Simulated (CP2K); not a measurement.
# GaNH3 (SMILES [NH2][GaH]): UPBE/TZV2P-MOLOPT-PBE-GTH (core potential)

Aim: the vertical ionisation energy of GaNH3 at UPBE/TZV2P-MOLOPT-PBE-GTH (core potential), from 2 runs. 

The results are computed with CP2K 2026.2.

1 further run of the same task is left out (set aside as unsound or not needed).

### Step 1. The structure to begin with

GaNH3: 5 atoms, total charge 0, spin state doublet. SMILES: `[NH2][GaH]`. Geometry: relaxed at PBE0-D4/def2-TZVP. This is one conformer, not always the lowest.

Bond lengths: N1–Ga2 1.825 Å, N1–H3 1.008 Å, N1–H4 1.006 Å, Ga2–H5 1.594 Å. Angles: N1–Ga2–H5 116.9°, Ga2–N1–H3 123.8°, Ga2–N1–H4 124.3°, H3–N1–H4 111.9°.

### Step 2. The energy at UPBE/TZV2P-MOLOPT-PBE-GTH (core potential)

Input file molecule.xyz:

```xyz
5

N     -0.211900    -0.684000     0.064700
Ga     0.815500     0.782900     0.417000
H     -0.946800    -0.701300    -0.625100
H     -0.115200    -1.569300     0.532000
H      0.508200     2.097900    -0.430100
```

Input file job.inp:

```
&GLOBAL
    PROJECT_NAME job
    RUN_TYPE ENERGY
    PRINT_LEVEL MEDIUM
&END GLOBAL

&FORCE_EVAL
    METHOD QUICKSTEP
    &DFT
        BASIS_SET_FILE_NAME BASIS_MOLOPT_UZH
        POTENTIAL_FILE_NAME POTENTIAL_UZH
        MULTIPLICITY 2
        UKS T
        &QS
            METHOD GPW
            EPS_DEFAULT 1.0E-10
        &END QS
        &MGRID
            CUTOFF 400
            REL_CUTOFF 50
            NGRIDS 4
        &END MGRID
        ! no periodic images
        &POISSON
            PERIODIC NONE
            POISSON_SOLVER MULTIPOLE
        &END POISSON
        ! self-consistent field
        &SCF
            SCF_GUESS ATOMIC
            EPS_SCF 1.0E-06
            MAX_SCF 40
            &OT
                MINIMIZER DIIS
                PRECONDITIONER FULL_ALL
            &END OT
            &OUTER_SCF
                EPS_SCF 1.0E-06
                MAX_SCF 8
            &END OUTER_SCF
        &END SCF
        ! exchange and correlation
        &XC
            &XC_FUNCTIONAL PBE
            &END XC_FUNCTIONAL
        &END XC
        ! extra output
        &PRINT
            &MOMENTS
                PERIODIC F
                REFERENCE COM
                MAX_MOMENT 1
            &END MOMENTS
            &MO_CUBES
                NLUMO 1
                NHOMO -1
                WRITE_CUBE F
            &END MO_CUBES
            &HIRSHFELD OFF
            &END HIRSHFELD
        &END PRINT
    &END DFT
    &SUBSYS
        ! box in angstrom
        &CELL
            ABC 8.8 10.7 8.2
            PERIODIC NONE
        &END CELL
        &TOPOLOGY
            COORD_FILE_NAME molecule.xyz
            COORD_FILE_FORMAT XYZ
            &CENTER_COORDINATES
            &END CENTER_COORDINATES
        &END TOPOLOGY
        &KIND N
            BASIS_SET TZV2P-MOLOPT-PBE-GTH-q5
            POTENTIAL GTH-PBE-q5
        &END KIND
        &KIND Ga
            BASIS_SET TZV2P-MOLOPT-PBE-GTH-q13
            POTENTIAL GTH-PBE-q13
        &END KIND
        &KIND H
            BASIS_SET TZV2P-MOLOPT-PBE-GTH-q1
            POTENTIAL GTH-PBE-q1
        &END KIND
    &END SUBSYS
&END FORCE_EVAL
```

Run with:

```sh
OMP_NUM_THREADS=1 cp2k.psmp -i job.inp > job.out 2>&1
```

What it wrote:

```text
CP2K| version string:                                       CP2K version 2026.2
[...]
 GLOBAL| Method name                                                        CP2K
[...]
 GLOBAL| Run type                                                         ENERGY
[...]
 DFT| Spin unrestricted (spin-polarized) Kohn-Sham calculation               UKS
 DFT| Multiplicity                                                             2
[...]
 DFT| Charge                                                                   0
[...]
 FUNCTIONAL| PBE:
 QS| Method:                                                                 GPW
[...]
 QS| Density cutoff [a.u.]:                                                200.0
[...]
 QS| Relative density cutoff [a.u.]:                                        25.0
[...]
                             - Atoms:                                          5
[...]
                             - Spherical basis functions:                    112
[...]
 Number of electrons:                                                         11
[...]
     1 OT DIIS     0.15E+00    1.2     0.07644301       -84.6883694696 -8.47E+01
[...]
    23 OT DIIS     0.15E+00    1.3     0.00000092       -86.2527530243 -1.25E-09
  *** SCF run converged in    23 steps ***
[...]
  Overlap energy of the core charge distribution:               0.00000030659285
  Self energy of the core charge distribution:               -126.36030186896242
  Core Hamiltonian energy:                                     38.04154509166757
  Hartree energy:                                              15.81083539209691
  Exchange-correlation energy:                                -13.74483194572174
  Total energy:                                               -86.25275302432682
[...]
                     Mulliken Population Analysis
 #  Atom  Element  Kind  Atomic population (alpha,beta) Net charge  Spin moment
       1     N        1         2.643895     2.634098    -0.277994     0.009797
       2     Ga       2         6.813802     6.010149     0.176049     0.803653
       3     H        3         0.470390     0.448744     0.080866     0.021645
       4     H        3         0.457138     0.465423     0.077439    -0.008286
       5     H        3         0.614775     0.441585    -0.056361     0.173190
 # Total charge and spin       11.000000    10.000000    -0.000000     1.000000
[...]
  Dipole moment [Debye]
    X= -0.5232561E+00 Y= -0.8505277E+00 Z= -0.1332453E+00  Total=      1.0074466
[...]
 WARNING : did not converge in ot_eigensolver
 number of iterations          299  exceeded maximum
 current gradient / target gradient   4.2686914173867557E-005  /    1.0000000000000001E-005
[...]
 WARNING : did not converge in ot_eigensolver
 number of iterations          299  exceeded maximum
 current gradient / target gradient   1.1928011408130116E-004  /    1.0000000000000001E-005
[...]
 HOMO - LUMO gap [eV] :    2.790366
 ENERGY| Total FORCE_EVAL ( QS ) energy [hartree]            -86.252753024326822
[...]
```

It took 33 s on 1 thread of Arm Neoverse V2, shared host; peak memory 0.8 GiB.

### Step 3. The singlet cation at the same level

Input file job.inp:

```
&GLOBAL
  PROJECT_NAME job
  RUN_TYPE ENERGY
  PRINT_LEVEL MEDIUM
&END GLOBAL
&FORCE_EVAL
  METHOD Quickstep
  &DFT
    BASIS_SET_FILE_NAME BASIS_MOLOPT_UZH
    POTENTIAL_FILE_NAME POTENTIAL_UZH
    CHARGE 1
    MULTIPLICITY 1
    # Quickstep
    &QS
      METHOD GPW
      EPS_DEFAULT 1.0E-10
    &END QS
    # real-space grids
    &MGRID
      CUTOFF 400
      REL_CUTOFF 50
      NGRIDS 4
    &END MGRID
    &POISSON
      PERIODIC NONE
      POISSON_SOLVER MULTIPOLE
    &END POISSON
    # self-consistent field
    &SCF
      SCF_GUESS ATOMIC
      EPS_SCF 1.0E-06
      MAX_SCF 100
      ADDED_MOS 5
      &DIAGONALIZATION
        ALGORITHM STANDARD
      &END DIAGONALIZATION
      &MIXING
        METHOD PULAY_MIXING
        ALPHA 0.4
        NBUFFER 4
      &END MIXING
    &END SCF
    &XC
      &XC_FUNCTIONAL PBE
      &END XC_FUNCTIONAL
    &END XC
    &PRINT
      &MOMENTS
        PERIODIC F
        REFERENCE COM
        MAX_MOMENT 1
      &END MOMENTS
      &MO ON
        ENERGIES T
        OCCUPATION_NUMBERS T
        NDIGITS 6
        &EACH
          QS_SCF 0
        &END EACH
        ADD_LAST NUMERIC
      &END MO
      &HIRSHFELD OFF
      &END HIRSHFELD
    &END PRINT
  &END DFT
  &SUBSYS
    # vacuum box
    &CELL
      ABC [angstrom] 8.8 10.7 8.2
      PERIODIC NONE
    &END CELL
    &COORD
      UNIT bohr
      N     -0.4004330    -1.2925727     0.1222653
      Ga     1.5410717     1.4794666     0.7880158
      H     -1.7891927    -1.3252649    -1.1812678
      H     -0.2176964    -2.9655472     1.0053343
      H      0.9603588     3.9644564    -0.8127712
    &END COORD
    &TOPOLOGY
      &CENTER_COORDINATES
      &END CENTER_COORDINATES
    &END TOPOLOGY
    &KIND N
      BASIS_SET TZV2P-MOLOPT-PBE-GTH-q5
      POTENTIAL GTH-PBE-q5
    &END KIND
    &KIND Ga
      BASIS_SET TZV2P-MOLOPT-PBE-GTH-q13
      POTENTIAL GTH-PBE-q13
    &END KIND
    &KIND H
      BASIS_SET TZV2P-MOLOPT-PBE-GTH-q1
      POTENTIAL GTH-PBE-q1
    &END KIND
  &END SUBSYS
&END FORCE_EVAL
```

Run with:

```sh
OMP_NUM_THREADS=1 cp2k.psmp -i job.inp -o job.out
```

What it wrote:

```text
CP2K| version string:                                       CP2K version 2026.2
[...]
 GLOBAL| Method name                                                        CP2K
[...]
 GLOBAL| Run type                                                         ENERGY
[...]
 DFT| Spin restricted Kohn-Sham (RKS) calculation                            RKS
 DFT| Multiplicity                                                             1
[...]
 DFT| Charge                                                                   1
[...]
 FUNCTIONAL| PBE:
 QS| Method:                                                                 GPW
[...]
 QS| Density cutoff [a.u.]:                                                200.0
[...]
 QS| Relative density cutoff [a.u.]:                                        25.0
[...]
                             - Atoms:                                          5
[...]
                             - Spherical basis functions:                    112
[...]
 Number of electrons:                                                         20
[...]
     1 NoMix/Diag. 0.40E+00    0.7     0.80694040       -85.1767449532 -8.52E+01
[...]
    25 Pulay/Diag. 0.40E+00    0.8     0.00000071       -85.9621824751  3.62E-07
  *** SCF run converged in    25 steps ***
[...]
  Overlap energy of the core charge distribution:               0.00000030659298
  Self energy of the core charge distribution:               -126.36030186896242
  Core Hamiltonian energy:                                     37.76935832992847
  Hartree energy:                                              16.10746756582490
  Exchange-correlation energy:                                -13.47870680844336
  Total energy:                                               -85.96218247505942
[...]
                     Mulliken Population Analysis
 #  Atom  Element  Kind  Atomic population                           Net charge
       1     N        1          5.296736                             -0.296736
       2     Ga       2         12.045355                              0.954645
       3     H        3          0.851390                              0.148610
       4     H        3          0.867542                              0.132458
       5     H        3          0.938977                              0.061023
 # Total charge                             20.000000                  1.000000
[...]
  Dipole moment [Debye]
    X=  0.4151428E+00 Y= -0.1399641E+00 Z=  0.4490607E+00  Total=      0.6273667
 ENERGY| Total FORCE_EVAL ( QS ) energy [hartree]            -85.962182475059421
[...]
```

Wall time 21 s (1 thread of Arm Neoverse V2, shared host); peak memory 0.86 GiB.

### Step 4. What came out

At UPBE/TZV2P-MOLOPT-PBE-GTH (core potential):

| quantity | value |
| --- | --- |
| doublet GaNH3: total energy | -86.25275 Eh |
| doublet GaNH3: dipole moment | 1.01 D |
| doublet GaNH3: HOMO energy (highest over α and β) | -4.60 eV |
| doublet GaNH3: LUMO energy (lowest over α and β) | -3.24 eV |
| doublet GaNH3: ⟨S²⟩ | 0.753 |
| singlet cation: total energy | -85.96218 Eh |
| singlet cation: HOMO energy | -12.29 eV |
| singlet cation: LUMO energy | -11.16 eV |
| singlet cation: HOMO–LUMO gap | 1.13 eV |
| vertical ionisation energy (to the singlet cation) | 7.907 eV |

In words: Removing an electron at fixed nuclei costs 7.91 eV (182 kcal/mol). Only the singlet of the ionised species was computed; a triplet could lie lower.
